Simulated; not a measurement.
# Al2O3: one candidate structure, part 3 of 3

Where does Al2O3 go from the start given, Ga3Ni2 type (P-3m1, No. 164)?

DFT r2SCAN, scalar-relativistic, plane waves, PAW.

## (4) Relaxing cell and atoms

Contents of input.yaml:

```yaml
crystal:
  lattice:
    - [2.8637337512, 0.0, 0.0]
    - [-1.4318668756, 2.4800661782, 0.0]
    - [0.0, 0.0, 6.8259317794]
  atoms:
    - { symbol: Al, position: [0.3333333333, 0.6666666667, 0.199627067] }
    - { symbol: Al, position: [0.6666666667, 0.3333333333, 0.800372933] }
    - { symbol: O, position: [0.0, 0.0, 0.0] }
    - { symbol: O, position: [0.3333333333, 0.6666666667, 0.7028558544] }
    - { symbol: O, position: [0.6666666667, 0.3333333333, 0.2971441456] }
basis:
  ecutwfc: 500
kpoints:
  mp_grid: { grid: [12, 12, 4] }
hamiltonian:
  xc: r2scan
scf:
  occupations: { method: gaussian, width: 0.02 }
output:
  forces: true
  stress: true
  eigenvalues: true
relax:
  adjacent_minimum: "off"
  f_tol: 0.01
  max_steps: 80
  cell: { stress_tol: 0.05 }
```

On the command line:

```
$ dft run input.yaml --threads 1 --pin off --max-ram 2560MiB --backend cpu --events-out ev --progress --plain --runs-dir out
```

The log of the run:

```text
Warning: RAYON_NUM_THREADS=1 ignored (pool sized by the plan → 1); use --threads N
Engine: dft, x86_64-unknown-linux-gnu
Pseudopotentials: kind: paw
Pseudopotential: Al, paw, valence charge 3, recommended cutoff 500 eV (meta_gga), Al.paw
Pseudopotential: O, paw, valence charge 6, recommended cutoff 500 eV (meta_gga), O.paw
Functional definition: r2SCAN
  parameter k0 = 0.174
  parameter k1 = 0.065
  parameter a1 = 4.9479
  exchange = r2scan_x(k0 = k0, k1 = k1, a1 = a1)
  correlation = r2scan_c
Crystal: 5 atoms, lattice volume = 48.479 Å³
Basis set: ecut = 500 eV, 1237 PW (Γ), exchange–correlation on 96×96×200 points (64 copies of the dense FFT grid, shifted against one another)
Bands: 17, of which v1, the nominal top of the filled ones, is band 12 counted from 1 (11 counted from 0)
Symmetry: 12 space group operations
Space group: P-3m1 (ITA 164), of the structure as read, at distance tolerance 3.6e-5 Å
k-points: 69 of 576
Non-local potential: Al, projectors of the file, l = 0: 2, l = 1: 2, l = 2: 1
Non-local potential: O, projectors of the file, l = 0: 2, l = 1: 2, l = 2: 1
PAW form: soft (Blöchl's): semilocal exchange-correlation on the pseudo side does not see the compensation charge
PAW frozen core: Al, regenerated for the run's functional (the file was generated under x = pbe(κ = 0.804, μ = 0.2195149727645171), c = pbe(β = 0.06672455060314922))
PAW frozen core: O, regenerated for the run's functional (the file was generated under x = pbe(κ = 0.804, μ = 0.2195149727645171), c = pbe(β = 0.06672455060314922))
PAW one-centre angular grid: Al, 302 points (default); XC on 160 Gauss nodes
PAW one-centre angular grid: O, 302 points (default); XC on 160 Gauss nodes
Initial density: superposition of atomic densities (neutral atoms: chi_scale 0, normalization atom), corrected by the library's trained network
Initial wavefunctions: pseudopotential atomic-orbital guess
Functional: x = r2scan, c = r2scan; τ floored in thin density (d = 2e-4 eV/Å³)
SCF iter   1: F=—  HF=-2793.960722 eV  |F-HF|=—  |Δ(HF+E_count)|=         —  Δρ=8.89e-3  dr2=6.07e-2  dr2_τ=3.21e-1  ethr=1.77e-3  ⟨swp⟩=6.5  Hψ=7256  notcnv=0
preconditioner: auto → none  [insulator: Δε(μ)=5.692 eV  Ē_g=18.013 eV  σ=0.020 eV  W_gap=1.00  n_scr=4 (ndim 8)  ℏωp=26.1 eV  f_vac=0.031  D(μ)=0.00/eV (n_scr^D=0)  ε∞_Penn≈3.1]
SCF iter   2: F=—  HF=-2794.192686 eV  |F-HF|=—  |Δ(HF+E_count)|=   2.32e-1  Δρ=6.69e-3  dr2=1.16e-2  dr2_τ=2.02e-3  ethr=2.53e-4  ⟨swp⟩=3.1  Hψ=3078  notcnv=0  defer=69
SCF iter   3: F=—  HF=-2794.191647 eV  |F-HF|=—  |Δ(HF+E_count)|=   1.04e-3  Δρ=3.16e-3  dr2=3.00e-3  dr2_τ=4.65e-4  ethr=4.85e-5  ⟨swp⟩=2.7  Hψ=2013  notcnv=0  defer=69
SCF iter   4: F=—  HF=-2794.191128 eV  |F-HF|=—  |Δ(HF+E_count)|=   5.19e-4  Δρ=9.56e-4  dr2=2.87e-4  dr2_τ=6.20e-5  ethr=1.25e-5  ⟨swp⟩=2.7  Hψ=2105  notcnv=0  defer=69
SCF iter   5: F=—  HF=-2794.191081 eV  |F-HF|=—  |Δ(HF+E_count)|=   4.70e-5  Δρ=1.80e-4  dr2=5.88e-6  dr2_τ=1.20e-6  ethr=1.20e-6  ⟨swp⟩=2.3  Hψ=1753  notcnv=0  defer=69
SCF iter   6: F=—  HF=-2794.191080 eV  |F-HF|=—  |Δ(HF+E_count)|=   4.68e-8  Δρ=5.29e-5  dr2=1.05e-6  dr2_τ=1.19e-7  ethr=2.45e-8  ⟨swp⟩=2.1  Hψ=1933  notcnv=0  defer=69
SCF iter   7: F=-2794.191081 eV  HF=-2794.191081 eV  |F-HF|=1.47e-8  |Δ(HF+E_count)|=   7.01e-8  Δρ=1.48e-5  dr2=7.65e-8  dr2_τ=4.54e-9  ethr=4.17e-10  ⟨swp⟩=8.7  Hψ=6610  notcnv=0
SCF 1 converged in 7 iterations: F = -2794.191081 eV  dr2 = 7.65e-8
relax step   1: F+E_penalty+E_count = -2794.19108055 eV  Δ(F+E_penalty+E_count) = +0.000e0 eV  max|allowed force component| = 1.619e-2 eV/Å  Δτ_max = 0.0000 Å  P = +0.109 GPa  Ω = 48.479 Å³  (7 SCF iters, dr2 threshold 1.00e-7 eV, accepted)
Crystal: 5 atoms, lattice volume = 48.580 Å³
Basis set: ecut = 500 eV, 1249 PW (Γ), exchange–correlation on 96×96×200 points (64 copies of the dense FFT grid, shifted against one another)
Initial density: handed on by an earlier stage of this run
Initial wavefunctions: those handed on with the density
iter 1 solved again at ethr=5.32e-7 eV; its pass at ethr=3.10e-3 eV (dr2=1.28e-4 eV) is discarded
SCF iter   1: F=—  HF=-2794.190868 eV  |F-HF|=—  |Δ(HF+E_count)|=         —  Δρ=6.05e-4  dr2=1.34e-4  dr2_τ=1.84e-3  ethr=5.32e-7  ⟨swp⟩=2.3  Hψ=7108  notcnv=0
preconditioner: auto → none  [insulator: Δε(μ)=5.650 eV  Ē_g=17.895 eV  σ=0.020 eV  W_gap=1.00  n_scr=4 (ndim 8)  ℏωp=26.1 eV  f_vac=0.032  D(μ)=0.00/eV (n_scr^D=0)  ε∞_Penn≈3.1]
SCF iter   2: F=—  HF=-2794.191070 eV  |F-HF|=—  |Δ(HF+E_count)|=   2.02e-4  Δρ=3.23e-4  dr2=2.32e-5  dr2_τ=4.78e-6  ethr=5.32e-7  ⟨swp⟩=2.0  Hψ=2269  notcnv=0
SCF iter   3: F=—  HF=-2794.191071 eV  |F-HF|=—  |Δ(HF+E_count)|=   9.44e-7  Δρ=1.71e-4  dr2=7.71e-6  dr2_τ=1.05e-6  ethr=9.65e-8  ⟨swp⟩=2.1  Hψ=1701  notcnv=0
SCF iter   4: F=—  HF=-2794.191071 eV  |F-HF|=—  |Δ(HF+E_count)|=   7.14e-7  Δρ=4.99e-5  dr2=7.07e-7  dr2_τ=1.58e-7  ethr=3.21e-8  ⟨swp⟩=2.5  Hψ=1852  notcnv=0
SCF iter   5: F=—  HF=-2794.191071 eV  |F-HF|=—  |Δ(HF+E_count)|=   6.69e-8  Δρ=1.64e-5  dr2=5.84e-8  dr2_τ=7.35e-9  ethr=2.95e-9  ⟨swp⟩=2.0  Hψ=1806  notcnv=0
SCF iter   6: F=-2794.191071 eV  HF=-2794.191071 eV  |F-HF|=1.31e-9  |Δ(HF+E_count)|=   5.93e-9  Δρ=3.58e-6  dr2=1.81e-9  dr2_τ=4.26e-10  ethr=2.42e-10  ⟨swp⟩=5.2  Hψ=4602  notcnv=0
SCF 2 converged in 6 iterations: F = -2794.191071 eV  dr2 = 1.81e-9
relax step   2: F+E_penalty+E_count = -2794.19107129 eV  Δ(F+E_penalty+E_count) = +9.263e-6 eV  max|allowed force component| = 1.073e-2 eV/Å  Δτ_max = 0.0044 Å  P = +0.059 GPa  Ω = 48.580 Å³  energy of the carried Pulay correction = -4.385e-5 eV  (6 SCF iters, dr2 threshold 5.81e-8 eV, accepted)
Crystal: 5 atoms, lattice volume = 48.589 Å³
iter 1 solved again at ethr=3.93e-9 eV; its pass at ethr=3.10e-3 eV (dr2=9.43e-7 eV) is discarded
SCF iter   1: F=—  HF=-2794.191074 eV  |F-HF|=—  |Δ(HF+E_count)|=         —  Δρ=5.20e-5  dr2=1.20e-6  dr2_τ=2.76e-6  ethr=3.93e-9  ⟨swp⟩=2.3  Hψ=7130  notcnv=0
preconditioner: auto → none  [insulator: Δε(μ)=5.655 eV  Ē_g=17.898 eV  σ=0.020 eV  W_gap=1.00  n_scr=4 (ndim 8)  ℏωp=26.1 eV  f_vac=0.031  D(μ)=0.00/eV (n_scr^D=0)  ε∞_Penn≈3.1]
SCF iter   2: F=—  HF=-2794.191074 eV  |F-HF|=—  |Δ(HF+E_count)|=   3.44e-7  Δρ=1.99e-5  dr2=7.58e-8  dr2_τ=2.96e-8  ethr=3.93e-9  ⟨swp⟩=2.0  Hψ=1933  notcnv=0
SCF iter   3: F=-2794.191074 eV  HF=-2794.191074 eV  |F-HF|=4.98e-9  |Δ(HF+E_count)|=   1.10e-8  Δρ=8.09e-6  dr2=1.51e-8  dr2_τ=1.83e-9  ethr=9.60e-11  ⟨swp⟩=5.4  Hψ=4669  notcnv=0
SCF 3 converged in 3 iterations: F = -2794.191074 eV  dr2 = 1.51e-8
relax step   3: F+E_penalty+E_count = -2794.19107387 eV  Δ(F+E_penalty+E_count) = -2.587e-6 eV  max|allowed force component| = 3.621e-3 eV/Å  Δτ_max = 0.0001 Å  P = +0.027 GPa  Ω = 48.589 Å³  energy of the carried Pulay correction = -4.776e-5 eV  (3 SCF iters, dr2 threshold 2.30e-8 eV, accepted)
Initial wavefunctions: pseudopotential atomic-orbital guess (no wavefunctions were taken with the density)
iter 1 solved again at ethr=7.45e-8 eV; its pass at ethr=3.10e-3 eV (dr2=1.79e-5 eV) is discarded
SCF iter   1: F=—  HF=-2794.191111 eV  |F-HF|=—  |Δ(HF+E_count)|=         —  Δρ=5.09e-5  dr2=4.01e-8  dr2_τ=1.55e-8  ethr=7.45e-8  ⟨swp⟩=3.4  Hψ=10680  notcnv=0
preconditioner: auto → none  [insulator: Δε(μ)=5.656 eV  Ē_g=17.899 eV  σ=0.020 eV  W_gap=1.00  n_scr=4 (ndim 8)  ℏωp=26.1 eV  f_vac=0.031  D(μ)=0.00/eV (n_scr^D=0)  ε∞_Penn≈3.1]
SCF iter   2: F=—  HF=-2794.191121 eV  |F-HF|=—  |Δ(HF+E_count)|=   9.08e-6  Δρ=2.56e-5  dr2=1.04e-8  dr2_τ=1.86e-7  ethr=1.67e-10  ⟨swp⟩=2.5  Hψ=2145  notcnv=0
SCF iter   3: F=—  HF=-2794.191122 eV  |F-HF|=—  |Δ(HF+E_count)|=   1.59e-6  Δρ=6.30e-6  dr2=5.23e-9  dr2_τ=8.52e-9  ethr=4.34e-11  ⟨swp⟩=2.0  Hψ=2001  notcnv=0
SCF iter   4: F=—  HF=-2794.191122 eV  |F-HF|=—  |Δ(HF+E_count)|=   7.24e-8  Δρ=6.56e-7  dr2=1.53e-10  dr2_τ=3.53e-11  ethr=2.18e-11  ⟨swp⟩=2.0  Hψ=1839  notcnv=0
SCF iter   5: F=-2794.191122 eV  HF=-2794.191122 eV  |F-HF|=1.91e-11  |Δ(HF+E_count)|=  1.52e-10  Δρ=2.32e-7  dr2=1.22e-11  dr2_τ=2.49e-12  ethr=1.00e-12  ⟨swp⟩=5.8  Hψ=5014  notcnv=0
SCF 4 converged in 5 iterations: F = -2794.191122 eV  dr2 = 1.22e-11
relax step   4: F+E_penalty+E_count = -2794.19112219 eV  Δ(F+E_penalty+E_count) = -4.832e-5 eV  max|allowed force component| = 3.548e-3 eV/Å  Δτ_max = 0.0000 Å  P = +0.025 GPa  Ω = 48.589 Å³  stress off target by 2.97e-2 GPa  SCF on the basis re-selected at this cell (its energy is not comparable with the rows above)  (5 SCF iters)
basis re-selected at this cell: Δ(F+E_penalty+E_count) = -4.832e-5 eV, ΔP = -0.002 GPa vs the last step (what re-selecting the basis moved, of the pressure what is left beyond the Pulay correction that the steps carried, after the strain that the cell walked since its last selection, with what the two solves' SCF thresholds leave and, on support functions, any second-order correction that the steps lacked; it is no measure of the basis error at this ecutwfc). This SCF's stress stands 2.97e-2 GPa from its target on what of the cell is left free (relax.cell.stress_tol is 5.00e-2 GPa) and its largest allowed force component is 3.55e-3 eV/Å (relax.f_tol is 1.00e-2 eV/Å): within both
SCF converged after 5 iterations
Free energy (F): -2794.191122 eV
Harris-Foulkes:  -2794.191122 eV  (|F-HF|=1.91e-11)
Internal energy: -2794.191122 eV  (E = F + TS)
E sigma→0 (E₀):  -2794.191122 eV
Fermi energy:    8.529490 eV
--- Per-component energies (eV) ---
  E_band       = -26.847114
  E_kinetic    = 593.383170
  E_local      = -1209.525130  (includes V_loc(G=0)·N_el)
  E_nonlocal   = 159.657262
  E_hartree    = 457.101151
  E_xc         = -299.660175
  E_vxc        = -388.511237  (∫ρ·V_xc dr)
  E_paw        = -1428.071555  (= ΣΔE_a)
  E_vpaw       = -120.035806  (= ΣTr[D̂ρ^β])
  E_aug_tail   = 0.003097  (compensation charges beyond the density's cutoff)
  E_vtau       = 23.979161  (kinetic-family band-sum trace: ∫τ·v_τ [+ j·A + Jᵃ·Aᵃ] dr)
  E_ewald      = -1066.862903
  E_core_change = -0.216039  (= ΣΔE_core)
  E_smearing   = -0.000000  (= −TS)
  E_closure    = 0.000000  (closes the sum)
  Σ components = -2794.191122   (vs F -2794.191122, Δ=0.00e0)
--- Forces (eV/Å), atoms counted from 1 ---
  atom   1  Al    -0.00000000     0.00000000    -0.00259825
  atom   2  Al     0.00000000    -0.00000000     0.00259825
  atom   3  O     -0.00000000    -0.00000000     0.00000000
  atom   4  O     -0.00000000     0.00000000    -0.00354809
  atom   5  O      0.00000000    -0.00000000     0.00354809
  max |Σ_I F_I| component: 1.25e-30 eV/Å
--- Stress (GPa, compression-positive) ---
        0.029750       0.000000       0.000000
        0.000000       0.029750      -0.000000
        0.000000      -0.000000       0.015963
  P = ⅓ Tr σ = 0.0252 GPa (0.252 kbar)
--- Band table (eV; the first three rows and the last of 69) ---
  k-point 0: bands = ["-14.6089", "-13.2609", "-12.2442", "0.3438", "2.7149", "3.7367", "3.7367", "4.0696", "4.0696", "4.7287", "4.7287", "5.6644", "11.3572", "14.3651", "15.1784", "19.4779", "20.6471"]
  k-point 1: bands = ["-14.5889", "-13.3303", "-12.1878", "0.1721", "3.1669", "3.7249", "3.7249", "4.0908", "4.0908", "4.7187", "4.7187", "5.2645", "11.6896", "14.2209", "14.9874", "19.7028", "20.8897"]
  k-point 2: bands = ["-14.5676", "-13.3958", "-12.1367", "0.0286", "3.7142", "3.7142", "3.8400", "4.1114", "4.1114", "4.6247", "4.7083", "4.7083", "12.0850", "13.9627", "14.8477", "19.8764", "20.8586"]
  k-point 68: bands = ["-12.4125", "-12.1265", "-12.1265", "0.0481", "0.1120", "0.1120", "1.6259", "2.1230", "2.1230", "3.9300", "4.7430", "4.7430", "16.5557", "16.5557", "17.5654", "19.1861", "19.2788"]
--- Relaxed structure (3 steps of the walk, 3 accepted, 1 SCFs on fresh bases) ---
  F+E_penalty+E_count = -2794.19112219 eV   max|allowed force component| = 3.548e-3 eV/Å   (the final SCF, on the basis selected at the relaxed cell)
  cell:  # Å, volume = 48.5886 Å³
    - [2.8641432877368644, -6.050349993163774e-34, 4.0335666621091824e-34]
    - [-1.4320716438684322, 2.4804208472588076, 1.934499646714177e-19]
    - [0.0, 5.324358975489385e-19, 6.839342885901185]
  atoms:
    - { symbol: Al, position: [0.33333333333333337, 0.6666666666666667, 0.19916079868003306] }
    - { symbol: Al, position: [0.6666666666666666, 0.33333333333333337, 0.8008392013199671] }
    - { symbol: O, position: [1.1398928054702475e-34, -1.2285484089517693e-34, -2.5413724192381097e-20] }
    - { symbol: O, position: [0.33333333333333337, 0.6666666666666667, 0.7034799763131365] }
    - { symbol: O, position: [0.6666666666666666, 0.33333333333333337, 0.29652002368686375] }
```

Run time: 14 s. Hardware: 1 thread of Intel Xeon 6975P-C (Granite Rapids), shared host; peak memory 0.53 GiB.

The steps of the relaxation:

```
step  E - E(step 1) (eV/cell)  largest force component (eV/Å)  pressure (GPa)  volume (Å³)
   1                   0.0000                          0.0162            0.11        48.48
   2                   0.0000                          0.0107            0.06        48.58
   3                   0.0000                          0.0036            0.03        48.59
   4                   0.0000                          0.0035            0.03        48.59
```

Step 1 is the start. Step 4 repeats the geometry before it on a plane-wave basis chosen anew for that cell, so its energy need not be comparable with the rows above.

|  | before | after | change |
| --- | --- | --- | --- |
| a (Å) | 2.864 | 2.864 | 0.0 % |
| b (Å) | 2.864 | 2.864 | 0.0 % |
| c (Å) | 6.826 | 6.839 | +0.2 % |
| volume (Å³/atom) | 9.70 | 9.72 | +0.2 % |
| shortest distance (Å) | 1.782 | 1.783 | 0.0 % |
| space group (0.01 Å) | P-3m1 | P-3m1 | same |

The run keeps the 12 symmetry operations of the start, so it could not have lowered the symmetry.

## (5) Variant: ecutwfc 450 eV, mp_grid.grid [6, 6, 2]

Contents of input.yaml:

```yaml
crystal:
  lattice:
    - [2.8641432877, 0.0, 0.0]
    - [-1.4320716439, 2.4804208473, 0.0]
    - [0.0, 0.0, 6.8393428859]
  atoms:
    - { symbol: Al, position: [0.3333333333, 0.6666666667, 0.1991607987] }
    - { symbol: Al, position: [0.6666666667, 0.3333333333, 0.8008392013] }
    - { symbol: O, position: [0.0, 0.0, 0.0] }
    - { symbol: O, position: [0.3333333333, 0.6666666667, 0.7034799763] }
    - { symbol: O, position: [0.6666666667, 0.3333333333, 0.2965200237] }
basis:
  ecutwfc: "450 eV"
kpoints:
  mp_grid: { grid: [6, 6, 2] }
hamiltonian:
  xc: r2scan
scf:
  occupations: { method: gaussian, width: 0.02 }
output:
  forces: true
  eigenvalues: true
  stress: true
```

On the command line:

```
$ dft run input.yaml --threads 1 --pin off --max-ram 2560MiB --backend cpu --events-out ev --progress --plain --runs-dir out
```

The log of the run:

```text
Warning: basis.ecutwfc = 450 eV is below the records' recommended 500 eV, and the density's cutoff is lower with it unless basis.ecutrho_ratio is high enough to keep the records' density cutoff: compare with a run at a higher cutoff
Warning: RAYON_NUM_THREADS=1 ignored (pool sized by the plan → 1); use --threads N
[... 10 set-up lines as earlier in the session ...]
Crystal: 5 atoms, lattice volume = 48.589 Å³
Basis set: ecut = 450 eV, 1031 PW (Γ), exchange–correlation on 80×80×192 points (64 copies of the dense FFT grid, shifted against one another)
Bands: 17, of which v1, the nominal top of the filled ones, is band 12 counted from 1 (11 counted from 0)
[... 2 set-up lines as earlier in the session ...]
k-points: 14 of 72
[... 10 set-up lines as earlier in the session ...]
SCF iter   1: F=—  HF=-2793.957673 eV  |F-HF|=—  |Δ(HF+E_count)|=         —  Δρ=8.86e-3  dr2=6.12e-2  dr2_τ=3.22e-1  ethr=1.77e-3  ⟨swp⟩=6.7  Hψ=1494  notcnv=0
preconditioner: auto → none  [insulator: Δε(μ)=5.719 eV  Ē_g=18.001 eV  σ=0.020 eV  W_gap=1.00  n_scr=4 (ndim 8)  ℏωp=26.1 eV  f_vac=0.034  D(μ)=0.00/eV (n_scr^D=0)  ε∞_Penn≈3.1]
SCF iter   2: F=—  HF=-2794.189380 eV  |F-HF|=—  |Δ(HF+E_count)|=   2.32e-1  Δρ=6.63e-3  dr2=1.16e-2  dr2_τ=2.04e-3  ethr=2.55e-4  ⟨swp⟩=3.1  Hψ=624  notcnv=0  defer=14
SCF iter   3: F=—  HF=-2794.188360 eV  |F-HF|=—  |Δ(HF+E_count)|=   1.02e-3  Δρ=3.14e-3  dr2=3.00e-3  dr2_τ=4.70e-4  ethr=4.83e-5  ⟨swp⟩=2.7  Hψ=409  notcnv=0
automatic band count: iteration 3 solves 16 bands in place of 17: the levels show a gap, and the empty bands left out lie too high to hold charge; the band table lists the bands solved (type scf.n_extra_bands for more)
SCF iter   4: F=—  HF=-2794.187846 eV  |F-HF|=—  |Δ(HF+E_count)|=   5.14e-4  Δρ=9.63e-4  dr2=2.91e-4  dr2_τ=6.17e-5  ethr=1.25e-5  ⟨swp⟩=2.6  Hψ=431  notcnv=0
SCF iter   5: F=—  HF=-2794.187798 eV  |F-HF|=—  |Δ(HF+E_count)|=   4.75e-5  Δρ=1.75e-4  dr2=5.36e-6  dr2_τ=1.06e-6  ethr=1.21e-6  ⟨swp⟩=2.5  Hψ=370  notcnv=0
SCF iter   6: F=—  HF=-2794.187800 eV  |F-HF|=—  |Δ(HF+E_count)|=   2.12e-6  Δρ=5.47e-5  dr2=1.20e-6  dr2_τ=1.25e-7  ethr=2.23e-8  ⟨swp⟩=2.0  Hψ=369  notcnv=0
SCF iter   7: F=-2794.187800 eV  HF=-2794.187800 eV  |F-HF|=2.55e-8  |Δ(HF+E_count)|=   2.90e-8  Δρ=1.55e-5  dr2=8.49e-8  dr2_τ=4.90e-9  ethr=4.17e-10  ⟨swp⟩=4.3  Hψ=1191  notcnv=0
SCF 1 converged in 7 iterations: F = -2794.187800 eV  dr2 = 8.49e-8
SCF converged after 7 iterations
Free energy (F): -2794.187800 eV
Harris-Foulkes:  -2794.187800 eV  (|F-HF|=2.55e-8)
Internal energy: -2794.187800 eV  (E = F + TS)
E sigma→0 (E₀):  -2794.187800 eV
Fermi energy:    8.516416 eV
--- Per-component energies (eV) ---
  E_band       = -26.844726
  E_kinetic    = 593.407568
  E_local      = -1209.539474  (includes V_loc(G=0)·N_el)
  E_nonlocal   = 159.638823
  E_hartree    = 457.111911
  E_xc         = -299.662936
  E_vxc        = -388.519520  (∫ρ·V_xc dr)
  E_paw        = -1428.071146  (= ΣΔE_a)
  E_vpaw       = -120.035220  (= ΣTr[D̂ρ^β])
  E_aug_tail   = 0.006394  (compensation charges beyond the density's cutoff)
  E_vtau       = 23.980921  (kinetic-family band-sum trace: ∫τ·v_τ [+ j·A + Jᵃ·Aᵃ] dr)
  E_ewald      = -1066.862903
  E_core_change = -0.216039  (= ΣΔE_core)
  E_smearing   = -0.000000  (= −TS)
  E_closure    = -0.000000  (closes the sum)
  Σ components = -2794.187800   (vs F -2794.187800, Δ=0.00e0)
--- Forces (eV/Å), atoms counted from 1 ---
  atom   1  Al    -0.00000000    -0.00000000    -0.00299842
  atom   2  Al     0.00000000     0.00000000     0.00299842
  atom   3  O      0.00000000     0.00000000     0.00000000
  atom   4  O     -0.00000000     0.00000000    -0.00324180
  atom   5  O      0.00000000     0.00000000     0.00324180
  max |Σ_I F_I| component: 9.25e-18 eV/Å
--- Stress (GPa, compression-positive) ---
        0.036679       0.000000       0.000000
        0.000000       0.036679      -0.000000
       -0.000000       0.000000       0.014876
  P = ⅓ Tr σ = 0.0294 GPa (0.294 kbar)
--- Band table (eV; the first three rows and the last of 14) ---
  k-point 0: bands = ["-14.6088", "-13.2606", "-12.2439", "0.3439", "2.7150", "3.7367", "3.7367", "4.0696", "4.0696", "4.7287", "4.7287", "5.6645", "11.3575", "14.3654", "15.1788", "19.4782"]
  k-point 1: bands = ["-14.5674", "-13.3956", "-12.1364", "0.0287", "3.7143", "3.7143", "3.8402", "4.1114", "4.1114", "4.6249", "4.7084", "4.7084", "12.0853", "13.9631", "14.8481", "19.8770"]
  k-point 2: bands = ["-14.2692", "-13.0235", "-12.1324", "0.4183", "1.9407", "3.0888", "3.1954", "3.3868", "3.9182", "4.0526", "4.6148", "5.6752", "12.8019", "15.3059", "16.1011", "18.4302"]
  k-point 13: bands = ["-12.4123", "-12.1263", "-12.1263", "0.0480", "0.1120", "0.1120", "1.6258", "2.1229", "2.1229", "3.9301", "4.7432", "4.7432", "16.5560", "16.5560", "17.5656", "19.1861"]
```

It took 1.1 s on 1 thread of Intel Xeon 6975P-C (Granite Rapids), shared host; peak memory 0.38 GiB.

```
    run     ending  energy change  pressure (GPa)  gap (eV)  force (eV/Å)  cycles   time
 step 4  converged              0             0.0      5.66          0.00       -   14 s
variant  converged  +0.7 meV/atom             0.0      5.68          0.00       7  1.1 s
```

Changing the cutoff and k-point mesh moves the energy by +0.7 meV/atom, and the gap on the mesh goes from 5.66 to 5.68 eV. More than one kind of setting changed, and this run alone doesn't tell their shares apart. A gap read on a mesh depends on which points the mesh holds, and a coarse mesh shifts the density too. The log warns that the cutoff is under what these potentials recommend, so the shift holds truncation error.

## (6) Results

This closing draws on all 3 parts. Changes of volume or cell count from the first structure of part 1.

Formation energies count from the elements, computed with the same settings in runs not shown here.

```
                          quantity                                                                       value
                              cell  a = 2.864 Å, b = 2.864 Å, c = 6.839 Å, α = 90.00°, β = 90.00°, γ = 120.00°
                       space group                                                             P-3m1 (No. 164)
                            volume                                                                9.72 Å³/atom
                   gap on the mesh                                                                     5.66 eV
formation energy from the elements                                                              -3.084 eV/atom
```

In words: The space group stayed P-3m1, and from the first guess the volume went from 8.58 to 9.72 Å³/atom. With -3.08 eV/atom it lies under the elements, which doesn't yet make it stable against other compounds of them.

These are semilocal Kohn-Sham gaps, which aren't the measured quantity. Such gaps usually fall short of the measured ones.
